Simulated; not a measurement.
**BBrH2: interaction energy of a dimer with the counterpoise correction**

The task is the interaction energy of a dimer with the counterpoise correction, for BBrH2. SMILES: BBr.

Computed with an electronic-structure code through its Python package. Level of theory: PBE0/def2-SVP.

## Step 1: Starting point

Bond lengths: B1–Br2 1.940 Å, B1–H3 1.220 Å, B1–H4 1.231 Å. Angles: Br2–B1–H3 124.4°, Br2–B1–H4 118.0°, H3–B1–H4 117.6°.

No structure file is read: the coordinates are typed or built in the script.

## Step 2: The script

dimer_bbrh2.py

```python
# -*- coding: utf-8 -*-
"""Interaction energy of two BBrH2 molecules, with the counterpoise correction."""

import dft as az

FIRST = [
    ("B", (-0.1513, 0.0049, -0.0783)),
    ("Br", (1.5339, -0.3404, 0.8197)),
    ("H", (-1.1937, -0.5805, 0.1643)),
    ("H", (-0.189, 0.9161, -0.9056)),
]
SECOND = [
    ("B", (1.8882, -0.7973, 4.6405)),
    ("Br", (1.9606, -2.6924, 5.0513)),
    ("H", (2.1449, 0.0904, 5.4369)),
    ("H", (1.6252, -0.4665, 3.484)),
]

def energy(atoms, ghosts=()):
    molecule = az.Crystal.molecule()
    for symbol, xyz in atoms:
        molecule = molecule.atom(symbol, xyz)
    calc = (
        molecule.calculation()
        .basis(gaussian="def2-SVP")
        .functional("PBE0")
    )
    deck = calc.input()
    if ghosts:
        deck = deck.set(az.key.basis.gaussian.ghost_atoms, [{"symbol": s, "position_ang": list(xyz)} for s, xyz in ghosts])
    return az.Session.from_dict(deck).plan().execute().report["free_energy_ev"]

# monomers in their own basis and in the basis of the dimer
both = energy(FIRST + SECOND)
alone = energy(FIRST) + energy(SECOND)
ghosted = energy(FIRST, SECOND) + energy(SECOND, FIRST)
print(f"dimer {both:.6f} eV")
print(f"interaction, uncorrected   {23.060548 * (both - alone):8.3f} kcal/mol")
print(f"interaction, counterpoise  {23.060548 * (both - ghosted):8.3f} kcal/mol")
print(f"basis-set superposition    {23.060548 * (alone - ghosted):8.3f} kcal/mol")
```

## Step 3: The input behind the calls

The engine receives this input (first run):

```yaml
crystal:
  periodic: [false, false, false]
  atoms:
    - { symbol: B, position_ang: [-0.1513, 0.0049, -0.0783] }
    - { symbol: Br, position_ang: [1.5339, -0.3404, 0.8197] }
    - { symbol: H, position_ang: [-1.1937, -0.5805, 0.1643] }
    - { symbol: H, position_ang: [-0.189, 0.9161, -0.9056] }
    - { symbol: B, position_ang: [1.8882, -0.7973, 4.6405] }
    - { symbol: Br, position_ang: [1.9606, -2.6924, 5.0513] }
    - { symbol: H, position_ang: [2.1449, 0.0904, 5.4369] }
    - { symbol: H, position_ang: [1.6252, -0.4665, 3.484] }
basis:
  gaussian:
    orbitals: def2-SVP
hamiltonian:
  xc: pbe0
```

## Step 4: Launch

On the command line:

```console
$ python dimer_bbrh2.py
```

The log of the run:

```text
dimer -141474.245519 eV
interaction, uncorrected      1.060 kcal/mol
interaction, counterpoise     1.406 kcal/mol
basis-set superposition       0.346 kcal/mol
```

Run time: 18 s. Hardware: 1 thread of Arm Neoverse N1, shared host; peak memory 0.31 GiB.

## Step 5: What changed from run to run

The engine's inputs for some of the other runs:

Run 3, against run 1:

```diff
@@ -4,4 +3,0 @@
-    - { symbol: B, position_ang: [-0.1513, 0.0049, -0.0783] }
-    - { symbol: Br, position_ang: [1.5339, -0.3404, 0.8197] }
-    - { symbol: H, position_ang: [-1.1937, -0.5805, 0.1643] }
-    - { symbol: H, position_ang: [-0.189, 0.9161, -0.9056] }
```

Run 4, against run 1:

```diff
@@ -8,4 +7,0 @@
-    - { symbol: B, position_ang: [1.8882, -0.7973, 4.6405] }
-    - { symbol: Br, position_ang: [1.9606, -2.6924, 5.0513] }
-    - { symbol: H, position_ang: [2.1449, 0.0904, 5.4369] }
-    - { symbol: H, position_ang: [1.6252, -0.4665, 3.484] }
@@ -14,0 +11,5 @@
+    ghost_atoms:
+      - { symbol: B, position_ang: [1.8882, -0.7973, 4.6405] }
+      - { symbol: Br, position_ang: [1.9606, -2.6924, 5.0513] }
+      - { symbol: H, position_ang: [2.1449, 0.0904, 5.4369] }
+      - { symbol: H, position_ang: [1.6252, -0.4665, 3.484] }
```

Run 5, against run 1:

```diff
@@ -4,4 +3,0 @@
-    - { symbol: B, position_ang: [-0.1513, 0.0049, -0.0783] }
-    - { symbol: Br, position_ang: [1.5339, -0.3404, 0.8197] }
-    - { symbol: H, position_ang: [-1.1937, -0.5805, 0.1643] }
-    - { symbol: H, position_ang: [-0.189, 0.9161, -0.9056] }
@@ -14,0 +11,5 @@
+    ghost_atoms:
+      - { symbol: B, position_ang: [-0.1513, 0.0049, -0.0783] }
+      - { symbol: Br, position_ang: [1.5339, -0.3404, 0.8197] }
+      - { symbol: H, position_ang: [-1.1937, -0.5805, 0.1643] }
+      - { symbol: H, position_ang: [-0.189, 0.9161, -0.9056] }
```

## Step 6: The runs side by side

The 5 runs, in the order started:

| run | system | ghost atoms | energy (eV) | SCF cycles | CPU time (s) |
| --- | --- | --- | --- | --- | --- |
| 1 | B2Br2H4 | not set | -141474.2455 | 16 | 6.8 |
| 2 | BBrH2 | not set | -70737.1457 | 14 | 1.6 |
| 3 | BBrH2 | not set | -70737.1458 | 14 | 1.6 |
| 4 | BBrH2 | a list of 4 | -70737.1600 | 13 | 3.5 |
| 5 | BBrH2 | a list of 4 | -70737.1465 | 13 | 3.4 |

Totals carry meaning only in balanced differences at one level of theory.

## Step 7: Results

```
                        quantity           value
 interaction energy, uncorrected  1.060 kcal/mol
interaction energy, counterpoise  1.406 kcal/mol
                   runs compared               5
```

The pair is unbound at this geometry and level. Uncorrected it is 1.060 kcal/mol, with the counterpoise correction 1.406 kcal/mol; the difference, 0.35 kcal/mol, is the superposition error. The pose is repulsive. Caveats:
- The dimer is a generated trial pose of unrelaxed monomers, not a minimum, so the figure is no binding energy, and the basis set is small.
- This level lacks the dispersion part of the attraction (electrostatics and induction are there), which can decide the sign where the interaction is weak.
